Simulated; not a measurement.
# BiS: from the start to rest

Aim: in BiS, a known structure type filled with other elements, at an estimated volume, relax cell and atoms, then read levels, charges and fields where it ends.

Computed, not measured: unnamed code, DFT, r2SCAN, no spin polarisation, plane waves, PAW.

## Step 1: Geometry

Symmetry: P2_1/c, No. 14, monoclinic system. Conventional cell: a = 5.048 Å, b = 5.427 Å, c = 9.360 Å, α = 90.00°, β = 109.50°, γ = 90.00°. S (site symmetry 1) is surrounded by 2 Bi at 1.96 to 2.10 Å. Bi (site symmetry 1) has 2 S at 1.96 to 2.10 Å as nearest neighbours.

The coordinates stand in the input below.

It starts from an earlier solution of the starting cell (checkpoint.read).

## Step 2: Relaxing

input.yaml reads:

```yaml
crystal:
  lattice:
    - [5.047541, 0.0, 0.0]
    - [0.0, 5.427332, 0.0]
    - [1.923113, 0.0, 8.823127]
  atoms:
    - { symbol: S, position: [0.142, 0.397, 0.168] }
    - { symbol: S, position: [0.358, 0.897, 0.332] }
    - { symbol: S, position: [0.858, 0.603, 0.832] }
    - { symbol: S, position: [0.642, 0.103, 0.668] }
    - { symbol: Bi, position: [0.222, 0.044, 0.146] }
    - { symbol: Bi, position: [0.278, 0.544, 0.354] }
    - { symbol: Bi, position: [0.778, 0.956, 0.854] }
    - { symbol: Bi, position: [0.722, 0.456, 0.646] }
  symmetry: { tolerance: 0.0003 }
kpoints:
  mp_grid: { grid: [5, 4, 3], shift: [0, 0, 0] }
magnetization:
  spin_polarized: false
scf:
  occupations: { method: fermi_dirac }
  lower_state_search: "off"
hamiltonian:
  pseudopotentials: { kind: paw }
  xc: r2scan
basis:
  ecutwfc: 500
  fft_grid_basis: typed
relax:
  max_steps: 60
  cell: { p_target: 0.0 }
output:
  forces: true
  stress: true
  eigenvalues: true
  bader: true
  populations: true
  elf: true
  write_potential: true
  volumetric_format: npy
  dos:
    e_range: [-12, 8]
    de: 0.05
    projected: { site_lists: { Bi: [Bi], S: [S] } }
  write_density: true
checkpoint:
  read: saved_state
```

Command:

```console
$ dft run input.yaml --threads 2 --pin off --max-ram 3584MiB --backend cpu --events-out ev --progress --plain --runs-dir out
```

The program printed (excerpt; [...] marks lines left out):

```text
Warning: RAYON_NUM_THREADS=2 ignored (pool sized by the plan → 2); use --threads N
[...]
Pseudopotentials: kind: paw
Pseudopotential: S, paw, valence charge 6, recommended cutoff 500 eV (meta_gga), S.paw
Pseudopotential: Bi, paw, valence charge 15, recommended cutoff 500 eV (meta_gga), Bi.paw
Functional definition: r2SCAN
[...]
Crystal: 8 atoms, lattice volume = 241.707 Å³
Basis set: ecut = 500 eV, 6127 PW (Γ), exchange–correlation on 160×160×288 points (64 copies of the dense FFT grid, shifted against one another)
Bands: 51, of which v1, the nominal top of the filled ones, is band 42 counted from 1 (41 counted from 0)
Symmetry: 4 space group operations
Space group: P21/c (ITA 14), of the structure as read, at distance tolerance 1.9e-3 Å
k-points: 24 of 60
[...]
SCF iter   1: F=-53245.489425 eV  HF=-53245.484511 eV  |F-HF|=4.91e-3  |Δ(HF+E_count)|=         —  Δρ=6.24e-4  dr2=3.55e-4  dr2_τ=3.69e-4  ethr=9.04e-7  ⟨swp⟩=3.6  Hψ=9570  notcnv=0
[...]
relax step   1: F+E_penalty+E_count = -53245.48967781 eV  Δ(F+E_penalty+E_count) = +0.000e0 eV  max|allowed force component| = 1.394e1 eV/Å  Δτ_max = 0.0000 Å  P = +52.142 GPa  Ω = 241.707 Å³  (5 SCF iters, dr2 threshold 1.00e-7 eV, accepted)
[...]
relax step   8: F+E_penalty+E_count = -53268.79967247 eV  Δ(F+E_penalty+E_count) = -1.779e-2 eV  max|allowed force component| = 5.942e-2 eV/Å  Δτ_max = 0.0900 Å  P = -0.288 GPa  Ω = 265.150 Å³  energy of the carried Pulay correction = -4.645e-3 eV  (7 SCF iters, dr2 threshold 8.00e-7 eV, accepted)
[...]
relax step  15: F+E_penalty+E_count = -53268.82341682 eV  Δ(F+E_penalty+E_count) = -1.244e-3 eV  max|allowed force component| = 3.143e-2 eV/Å  Δτ_max = 0.0194 Å  P = +0.040 GPa  Ω = 260.093 Å³  energy of the carried Pulay correction = -3.680e-3 eV  (6 SCF iters, dr2 threshold 3.37e-7 eV, accepted)
[...]
relax step  22: F+E_penalty+E_count = -53268.88347305 eV  Δ(F+E_penalty+E_count) = -4.977e-2 eV  max|allowed force component| = 1.018e-1 eV/Å  Δτ_max = 0.0934 Å  P = +0.101 GPa  Ω = 250.851 Å³  energy of the carried Pulay correction = -1.864e-3 eV  (10 SCF iters, accepted)
[...]
relax step  28: F+E_penalty+E_count = -53269.20959119 eV  Δ(F+E_penalty+E_count) = +1.270e-1 eV  max|allowed force component| = 3.376e-1 eV/Å  Δτ_max = 0.1929 Å  P = -0.232 GPa  Ω = 252.093 Å³  energy of the carried Pulay correction = -2.112e-3 eV  (8 SCF iters, dr2 threshold 8.00e-7 eV, [...]
relax step  29: F+E_penalty+E_count = -53269.38659030 eV  Δ(F+E_penalty+E_count) = -4.997e-2 eV  max|allowed force component| = 9.444e-2 eV/Å  Δτ_max = 0.0923 Å  P = +0.459 GPa  Ω = 246.215 Å³  energy of the carried Pulay correction = -9.278e-4 eV  (11 SCF iters, accepted)
```

## Step 3: The log goes on

The log, continued:

```text
relax step  30: F+E_penalty+E_count = -53269.42513283 eV  Δ(F+E_penalty+E_count) = -3.854e-2 eV  max|allowed force component| = 5.392e-2 eV/Å  Δτ_max = 0.1000 Å  P = -0.036 GPa  Ω = 250.750 Å³  energy of the carried Pulay correction = -1.844e-3 eV  (7 SCF iters, dr2 threshold 8.00e-7 eV, accepted)
relax step  31: F+E_penalty+E_count = -53269.44670749 eV  Δ(F+E_penalty+E_count) = -2.157e-2 eV  max|allowed force component| = 7.165e-2 eV/Å  Δτ_max = 0.1427 Å  P = -0.374 GPa  Ω = 253.339 Å³  energy of the carried Pulay correction = -2.360e-3 eV  (7 SCF iters, dr2 threshold 5.13e-7 eV, accepted)
relax step  32: F+E_penalty+E_count = -53269.45265510 eV  Δ(F+E_penalty+E_count) = -5.948e-3 eV  max|allowed force component| = 1.440e-1 eV/Å  Δτ_max = 0.0570 Å  P = -0.728 GPa  Ω = 253.518 Å³  energy of the carried Pulay correction = -2.395e-3 eV  (7 SCF iters, dr2 threshold 8.00e-7 eV, accepted)
relax step  33: F+E_penalty+E_count = -53269.47903445 eV  Δ(F+E_penalty+E_count) = -2.638e-2 eV  max|allowed force component| = 6.530e-2 eV/Å  Δτ_max = 0.0386 Å  P = -0.021 GPa  Ω = 248.993 Å³  energy of the carried Pulay correction = -1.491e-3 eV  (6 SCF iters, dr2 threshold 8.00e-7 eV, accepted)
relax step  34: F+E_penalty+E_count = -53269.48261719 eV  Δ(F+E_penalty+E_count) = -3.583e-3 eV  max|allowed force component| = 8.616e-2 eV/Å  Δτ_max = 0.1215 Å  P = -0.333 GPa  Ω = 244.767 Å³  energy of the carried Pulay correction = -6.317e-4 eV  (7 SCF iters, dr2 threshold 2.67e-7 eV, accepted)
relax step  35: F+E_penalty+E_count = -53269.49323203 eV  Δ(F+E_penalty+E_count) = -1.061e-2 eV  max|allowed force component| = 8.299e-2 eV/Å  Δτ_max = 0.0791 Å  P = +0.529 GPa  Ω = 241.697 Å³  energy of the carried Pulay correction = +2.032e-6 eV  (6 SCF iters, dr2 threshold 8.00e-7 eV, accepted)
relax step  36: F+E_penalty+E_count = -53269.50211120 eV  Δ(F+E_penalty+E_count) = -8.879e-3 eV  max|allowed force component| = 1.418e-2 eV/Å  Δτ_max = 0.0124 Å  P = +0.027 GPa  Ω = 242.984 Å³  energy of the carried Pulay correction = -2.646e-4 eV  (6 SCF iters, dr2 threshold 8.00e-7 eV, accepted)
relax step  37: F+E_penalty+E_count = -53269.50312383 eV  Δ(F+E_penalty+E_count) = -1.013e-3 eV  max|allowed force component| = 1.001e-2 eV/Å  Δτ_max = 0.0099 Å  P = +0.009 GPa  Ω = 242.803 Å³  energy of the carried Pulay correction = -2.271e-4 eV  (7 SCF iters, dr2 threshold 1.69e-8 eV, accepted)
relax step  38: F+E_penalty+E_count = -53269.50382543 eV  Δ(F+E_penalty+E_count) = -7.016e-4 eV  max|allowed force component| = 6.014e-3 eV/Å  Δτ_max = 0.0143 Å  P = +0.003 GPa  Ω = 242.379 Å³  energy of the carried Pulay correction = -1.394e-4 eV  (8 SCF iters, dr2 threshold 6.26e-9 eV, accepted)
relax step  39: F+E_penalty+E_count = -53269.50426666 eV  Δ(F+E_penalty+E_count) = -4.412e-4 eV  max|allowed force component| = 9.212e-3 eV/Å  Δτ_max = 0.0155 Å  P = +0.034 GPa  Ω = 241.716 Å³  energy of the carried Pulay correction = -1.873e-6 eV  (10 SCF iters, accepted)
relax step  40: F+E_penalty+E_count = -53269.50406975 eV  Δ(F+E_penalty+E_count) = +1.969e-4 eV  max|allowed force component| = 3.693e-2 eV/Å  Δτ_max = 0.0554 Å  P = +0.191 GPa  Ω = 240.343 Å³  energy of the carried Pulay correction = +2.842e-4 eV  (8 SCF iters, dr2 threshold 1.88e-8 eV, rejected (line search))
relax step  41: F+E_penalty+E_count = -53269.50499122 eV  Δ(F+E_penalty+E_count) = -7.246e-4 eV  max|allowed force component| = 1.338e-2 eV/Å  Δτ_max = 0.0326 Å  P = -0.023 GPa  Ω = 241.570 Å³  energy of the carried Pulay correction = +2.838e-5 eV  (10 SCF iters, accepted)
relax step  42: F+E_penalty+E_count = -53269.49378922 eV  Δ(F+E_penalty+E_count) = +1.120e-2 eV  max|allowed force component| = 1.457e-1 eV/Å  Δτ_max = 0.0620 Å  P = +0.335 GPa  Ω = 240.356 Å³  energy of the carried Pulay correction = +2.815e-4 eV  (9 SCF iters, dr2 threshold 1.42e-8 eV, rejected (line search))
relax step  43: F+E_penalty+E_count = -53269.50600372 eV  Δ(F+E_penalty+E_count) = -1.012e-3 eV  max|allowed force component| = 9.650e-3 eV/Å  Δτ_max = 0.0333 Å  P = +0.084 GPa  Ω = 241.020 Å³  energy of the carried Pulay correction = +1.428e-4 eV  (10 SCF iters, accepted)
relax step  44: F+E_penalty+E_count = -53269.50238660 eV  Δ(F+E_penalty+E_count) = +3.617e-3 eV  max|allowed force component| = 6.009e-2 eV/Å  Δτ_max = 0.0398 Å  P = -0.333 GPa  Ω = 241.600 Å³  energy of the carried Pulay correction = +2.215e-5 eV  (8 SCF iters, dr2 threshold 4.89e-8 eV, rejected (line search))
relax step  45: F+E_penalty+E_count = -53269.50590870 eV  Δ(F+E_penalty+E_count) = +9.502e-5 eV  max|allowed force component| = 2.783e-2 eV/Å  Δτ_max = 0.0194 Å  P = +0.030 GPa  Ω = 241.552 Å³  energy of the carried Pulay correction = +3.224e-5 eV  (10 SCF iters, accepted)
relax step  46: F+E_penalty+E_count = -53269.50624257 eV  Δ(F+E_penalty+E_count) = -3.339e-4 eV  max|allowed force component| = 3.066e-2 eV/Å  Δτ_max = 0.0217 Å  P = -0.110 GPa  Ω = 241.647 Å³  energy of the carried Pulay correction = +1.236e-5 eV  (7 SCF iters, dr2 threshold 4.84e-8 eV, accepted)
relax step  47: F+E_penalty+E_count = -53269.50770889 eV  Δ(F+E_penalty+E_count) = -1.466e-3 eV  max|allowed force component| = 6.707e-3 eV/Å  Δτ_max = 0.0228 Å  P = +0.041 GPa  Ω = 241.043 Å³  energy of the carried Pulay correction = +1.381e-4 eV  (6 SCF iters, dr2 threshold 7.43e-8 eV, accepted)
relax step  48: F+E_penalty+E_count = -53269.50830347 eV  Δ(F+E_penalty+E_count) = -5.946e-4 eV  max|allowed force component| = 1.686e-2 eV/Å  Δτ_max = 0.0376 Å  P = +0.081 GPa  Ω = 240.794 Å³  energy of the carried Pulay correction = +1.901e-4 eV  (8 SCF iters, dr2 threshold 1.57e-8 eV, accepted)
relax step  49: F+E_penalty+E_count = -53269.50854089 eV  Δ(F+E_penalty+E_count) = -2.374e-4 eV  max|allowed force component| = 3.895e-3 eV/Å  Δτ_max = 0.0214 Å  P = +0.028 GPa  Ω = 241.066 Å³  energy of the carried Pulay correction = +1.333e-4 eV  (7 SCF iters, dr2 threshold 3.80e-8 eV, accepted)
relax step  50: F+E_penalty+E_count = -53269.50623186 eV  Δ(F+E_penalty+E_count) = +2.309e-3 eV  max|allowed force component| = 6.478e-2 eV/Å  Δτ_max = 0.0203 Å  P = -0.135 GPa  Ω = 241.660 Å³  energy of the carried Pulay correction = +9.711e-6 eV  (8 SCF iters, dr2 threshold 1.24e-8 eV, rejected (line search))
relax step  51: F+E_penalty+E_count = -53269.50864937 eV  Δ(F+E_penalty+E_count) = -1.085e-4 eV  max|allowed force component| = 3.229e-3 eV/Å  Δτ_max = 0.0021 Å  P = +0.003 GPa  Ω = 241.396 Å³  energy of the carried Pulay correction = +6.463e-5 eV  (10 SCF iters, accepted)
relax step  52: F+E_penalty+E_count = -53269.50866246 eV  Δ(F+E_penalty+E_count) = -1.310e-5 eV  max|allowed force component| = 3.700e-3 eV/Å  Δτ_max = 0.0026 Å  P = -0.015 GPa  Ω = 241.697 Å³  energy of the carried Pulay correction = +2.094e-6 eV  (8 SCF iters, accepted)
relax step  53: F+E_penalty+E_count = -53269.50866792 eV  Δ(F+E_penalty+E_count) = -5.453e-6 eV  max|allowed force component| = 2.497e-3 eV/Å  Δτ_max = 0.0033 Å  P = -0.011 GPa  Ω = 241.886 Å³  energy of the carried Pulay correction = -3.724e-5 eV  (8 SCF iters, accepted)
[... 12 lines left out ...]
relax step  54: F+E_penalty+E_count = -53269.51158133 eV  Δ(F+E_penalty+E_count) = -2.913e-3 eV  max|allowed force component| = 2.315e-3 eV/Å  Δτ_max = 0.0000 Å  P = -0.022 GPa  Ω = 241.886 Å³  stress off target by 2.77e-2 GPa  SCF on the basis re-selected at this cell (its energy is not comparable with the rows above)  (7 SCF iters)
basis re-selected at this cell: Δ(F+E_penalty+E_count) = -2.913e-3 eV, ΔP = -0.011 GPa vs the last step (what re-selecting the basis moved, of the pressure what is left beyond the Pulay correction that the steps carried, after the strain that the cell walked since its last selection, with what the two solves' SCF thresholds leave and, on support functions, any second-order correction that the steps lacked; it is no measure of the basis error at this ecutwfc). The dense FFT grid was sized anew with the basis: this SCF ran on 40×45×64 points, the steps before it on 40×40×72, so part of this shift can come from that change (see relax.cell in the input reference). This SCF's stress stands 2.77e-2 GPa from its target on what of the cell is left free (relax.cell.stress_tol is 5.00e-2 GPa) and its largest allowed force component is 2.32e-3 eV/Å (relax.f_tol is 1.00e-2 eV/Å): within both
SCF converged after 7 iterations
Free energy (F): -53269.511581 eV
Harris-Foulkes:  -53269.511581 eV  (|F-HF|=1.46e-11)
Internal energy: -53269.500907 eV  (E = F + TS)
E sigma→0 (E₀):  -53269.506244 eV
Entropy (-TS):   -0.010675 eV (-1.334 meV/atom)
Fermi energy:    7.453156 eV
--- Per-component energies (eV) ---
  E_band       = -625.181631
  E_kinetic    = 1624.015226
  E_local      = -7378.736814  (includes V_loc(G=0)·N_el)
  E_nonlocal   = 2364.584184
  E_hartree    = 2454.136319
  E_xc         = -928.959903
  E_vxc        = -1001.415515  (∫ρ·V_xc dr)
  E_paw        = -45191.720138  (= ΣΔE_a)
  E_vpaw       = -1202.804505  (= ΣTr[D̂ρ^β])
  E_aug_tail   = -0.001094  (compensation charges beyond the density's cutoff)
  E_vtau       = 60.903954  (kinetic-family band-sum trace: ∫τ·v_τ [+ j·A + Jᵃ·Aᵃ] dr)
  E_ewald      = -6215.881809
  E_core_change = 3.063122  (= ΣΔE_core)
  E_smearing   = -0.010675  (= −TS)
  E_closure    = -0.000000  (closes the sum)
  Σ components = -53269.511581   (vs F -53269.511581, Δ=0.00e0)
--- Forces (eV/Å), atoms counted from 1 ---
  atom   1  S     -0.00003644    -0.00040414    -0.00231548
  atom   2  S      0.00003644    -0.00040414     0.00231548
  atom   3  S      0.00003644     0.00040414     0.00231548
  atom   4  S     -0.00003644     0.00040414    -0.00231548
  atom   5  Bi     0.00090073    -0.00171870    -0.00009765
  atom   6  Bi    -0.00090073    -0.00171870     0.00009765
  atom   7  Bi    -0.00090073     0.00171870     0.00009765
  atom   8  Bi     0.00090073     0.00171870    -0.00009765
  max |Σ_I F_I| component: 0.00e0 eV/Å
--- Stress (GPa, compression-positive) ---
       -0.015869       0.000000      -0.006166
        0.000000      -0.027687       0.000000
       -0.006166       0.000000      -0.022007
  P = ⅓ Tr σ = -0.0219 GPa (-0.219 kbar)
--- Band table (eV; the first three rows and the last of 24) ---
  k-point 0: bands = ["-16.8093", "-16.7856", "-16.7827", "-16.7824", "-16.7646", "-16.7638", "-16.7363", "-16.7326", "-16.7306", "-16.7284", "-16.6925", "-16.6904", "-16.6826", "-16.6783", "-16.6315", "-16.6312", "-16.6293", "-16.6281", "-16.5522", "-16.5521", "-7.7181", "-6.4091", "-6.1378", "-5.2672", "-4.4886", "-3.3811", "-3.3300", "-1.8996", "1.6424", "2.7450", "2.9699", "3.0790", "4.0122", "4.1075", "4.2952", "5.0028", "5.0412", "5.2941", "5.3726", "5.4436", "5.5871", "6.0676", "8.0853", "8.2897", "8.7232", "8.8868", "9.7376", "11.0831", "11.0886", "11.0995", "11.2382"]
[... 3 lines left out ...]
--- Relaxed structure (53 steps of the walk, 46 accepted, 1 SCFs on fresh bases) ---
  F+E_penalty+E_count = -53269.51158133 eV   max|allowed force component| = 2.315e-3 eV/Å   (the final SCF, on the basis selected at the relaxed cell)
  cell:  # Å, volume = 241.8861 Å³
    - [5.296823846171487, -1.3075814257821055e-16, -0.5888823221908874]
    - [-1.4059674829293803e-16, 5.503969964423381, -5.623490000730137e-17]
    - [0.9887205038130982, -1.4123902849440533e-16, 8.187042963902424]
  atoms:
    - { symbol: S, position: [-0.000634699867513501, 0.002361852250838456, 0.2797987574595617] }
    - { symbol: S, position: [0.5006346998675132, 0.5023618522508377, 0.22020124254043832] }
    - { symbol: S, position: [1.000634699867514, 0.9976381477491615, 0.7202012425404382] }
    - { symbol: S, position: [0.49936530013248603, 0.4976381477491617, 0.779798757459562] }
    - { symbol: Bi, position: [0.2874826806250073, -0.20971727265749843, 0.0012858293340236027] }
    - { symbol: Bi, position: [0.21251731937499263, 0.2902827273425016, 0.49871417066597623] }
    - { symbol: Bi, position: [0.7125173193749923, 1.2097172726574983, 0.9987141706659765] }
    - { symbol: Bi, position: [0.7874826806250075, 0.7097172726574984, 0.5012858293340241] }
--- Löwdin populations: 8 sites ---
  site symbol       q [e]
     0      S      6.5014
     1      S      6.5014
     2      S      6.5014
     3      S      6.5014
     4     Bi     14.4167
     5     Bi     14.4167
     6     Bi     14.4167
     7     Bi     14.4167
  spilling = 0.003902 (of n_electrons = 84.000000)
--- Bader charges: 8 sites ---
  site symbol  charge [e]  shift [e]
     0      S     -0.9181     0.0005
     1      S     -0.9181     0.0005
     2      S     -0.9181     0.0005
     3      S     -0.9181     0.0005
     4     Bi      0.9181     0.0005
     5     Bi      0.9181     0.0005
     6     Bi      0.9181     0.0005
     7     Bi      0.9181     0.0005
  estimated error of the sums over rays = 3.5e-4 e
```

Wall time 22 min (2 threads of Arm Neoverse V2, shared host); peak memory 1.2 GiB.

Relaxation path, one in 2:

| step | energy from step 1 (eV/cell) | largest force component (eV/Å) | pressure (GPa) | volume (Å³) |
| --- | --- | --- | --- | --- |
| 1 | 0.0000 | 13.9380 | 52.14 | 241.71 |
| 3 | -22.3660 | 1.3904 | 5.74 | 259.61 |
| 5 | -23.1713 | 0.3225 | 0.61 | 266.27 |
| 7 | -23.2922 | 0.0391 | 0.03 | 263.51 |
| 9 | -23.3194 | 0.0321 | -0.17 | 263.32 |
| 11 | -23.3251 | 0.0177 | 0.02 | 261.97 |
| 13 | -23.3319 | 0.0506 | 0.10 | 259.78 |
| 15 | -23.3337 | 0.0314 | 0.04 | 260.09 |
| 17 | -23.3349 | 0.0127 | -0.06 | 259.74 |
| 19 | -23.3382 | 0.1461 | -0.48 | 256.30 |
| 21x | -23.3126 | 0.5795 | 1.19 | 247.88 |
| 23 | -23.4382 | 0.1136 | 0.16 | 249.41 |
| 25 | -23.6192 | 0.1812 | -0.20 | 243.54 |
| 27 | -23.8469 | 0.1691 | 0.33 | 240.86 |
| 29 | -23.8969 | 0.0944 | 0.46 | 246.21 |
| 31 | -23.9570 | 0.0717 | -0.37 | 253.34 |
| 33 | -23.9894 | 0.0653 | -0.02 | 248.99 |
| 35 | -24.0036 | 0.0830 | 0.53 | 241.70 |
| 37 | -24.0134 | 0.0100 | 0.01 | 242.80 |
| 39 | -24.0146 | 0.0092 | 0.03 | 241.72 |
| 41 | -24.0153 | 0.0134 | -0.02 | 241.57 |
| 43 | -24.0163 | 0.0097 | 0.08 | 241.02 |
| 45 | -24.0162 | 0.0278 | 0.03 | 241.55 |
| 47 | -24.0180 | 0.0067 | 0.04 | 241.04 |
| 49 | -24.0189 | 0.0039 | 0.03 | 241.07 |
| 51 | -24.0190 | 0.0032 | 0.00 | 241.40 |
| 53 | -24.0190 | 0.0025 | -0.01 | 241.89 |
| 54 | -24.0219 | 0.0023 | -0.02 | 241.89 |

Step 1 is the start. Step 54 repeats the geometry before on a plane-wave basis chosen anew for that cell, so the energy can jump there without any move; the table keeps such jumps. 7 steps were tried and not accepted (marked x).

| input's cell | before | after | change |
| --- | --- | --- | --- |
| a (Å) | 5.048 | 5.329 | +5.6 % |
| b (Å) | 5.427 | 5.504 | +1.4 % |
| c (Å) | 9.030 | 8.247 | -8.7 % |
| β (°) | 77.70 | 89.46 | +11.75° |
| volume (Å³/atom) | 30.21 | 30.24 | +0.1 % |

The largest move, 2.48 Å, apart from the change of the cell, is shared by several atoms, S2 among them.

## Step 4: States by energy

Counts of states in windows (eV from the Fermi level; tetrahedra), total and projected:

| from | to | total | Bi p | S p |
| --- | --- | --- | --- | --- |
| -4.5 | -4.0 | 1.52 | 0.52 | 0.91 |
| -4.0 | -3.5 | 3.16 | 1.09 | 1.92 |
| -3.5 | -3.0 | 3.75 | 1.19 | 2.39 |
| -3.0 | -2.5 | 2.57 | 0.63 | 1.79 |
| -2.5 | -2.0 | 4.48 | 0.66 | 3.56 |
| -2.0 | -1.5 | 2.21 | 0.24 | 1.81 |
| -1.5 | -1.0 | 2.21 | 1.07 | 0.93 |
| -1.0 | -0.5 | 1.55 | 0.76 | 0.65 |
| -0.5 | 0.0 | 0.09 | 0.04 | 0.04 |
| 0.0 | 0.5 | 0.06 | 0.04 | 0.01 |
| 0.5 | 1.0 | 1.30 | 1.00 | 0.13 |
| 1.0 | 1.5 | 2.64 | 1.84 | 0.45 |

On the mesh the valence top lies at -0.25 eV and the conduction bottom at 0.20 eV on this scale.

## Step 5: How the electrons are shared

Gathered by element (positive charge: electrons given up): Löwdin charges also hold the electrons that the projection spills.

```
element  atoms  Bader charge (e)  Bader volume (Å³)  Löwdin charge (e)
      S      4             -0.92               30.1              -0.50
     Bi      4             +0.92               30.4              +0.58
```

Löwdin charges rest on a small set of atomic orbitals that misses 0.4 % of the electrons, so they need not add up to the cell's charge and can differ from Bader's even in sign.

## Step 6: Fields in real space

Maps in the plane spanned by a and b at height 0.499 along c (axes of the input's cell), one cell: a runs left to right (16 points from zero), b bottom to top (17 points), 90° apart. Inside the augmentation spheres the fields are the smooth ones.

Valence density. Ten steps from '0' (0.01 e/Å³) to '9' (7.89 e/Å³), finer at the low end (step k begins (100^(k/10) - 1)/99 of the way up):
```
1110000001122222
2100000001345543
2100000012468864
3100000013589986
3200000013689996
3210000013589985
3211100012467764
3222221111234443
3344432111122222
3467764210001112
3589985310000012
3699986310000002
3689985310000001
2468864210000001
2345543100000001
1222221100000011
1111110000011111
```

ELF. Ten even steps from '0' (0.01) to '9' (0.66):
```
1000000016875421
1100000169976643
3100000399875465
4210000498741136
5420000278731526
6642100157751136
8875310025675566
9976642002566668
9866665200246679
8665576520013578
6631157751001246
5625137872000024
4631147894000012
3564578993000001
1346679961000001
1124578610000000
1111233101332111
```

Atoms within 0.2 Å of the plane, in fractions of a and b: Bi at (0.21, 0.29), Bi at (0.79, 0.71).

Scans along the contacts give these minima of the density:

```
contact  length (Å)  minimum at (fraction)  density (e/Å³)   ELF
 S1–Bi6       2.664                   0.50           0.411  0.43
```

```
fraction  S1–Bi6
     0.2    1.13
     0.3   0.941
     0.4   0.559
     0.5   0.411
     0.6   0.568
     0.7    1.71
     0.8    4.61
```

(Smooth valence density in e/Å³ at fractions of each contact.)

(Continued in part 2 of 2.)
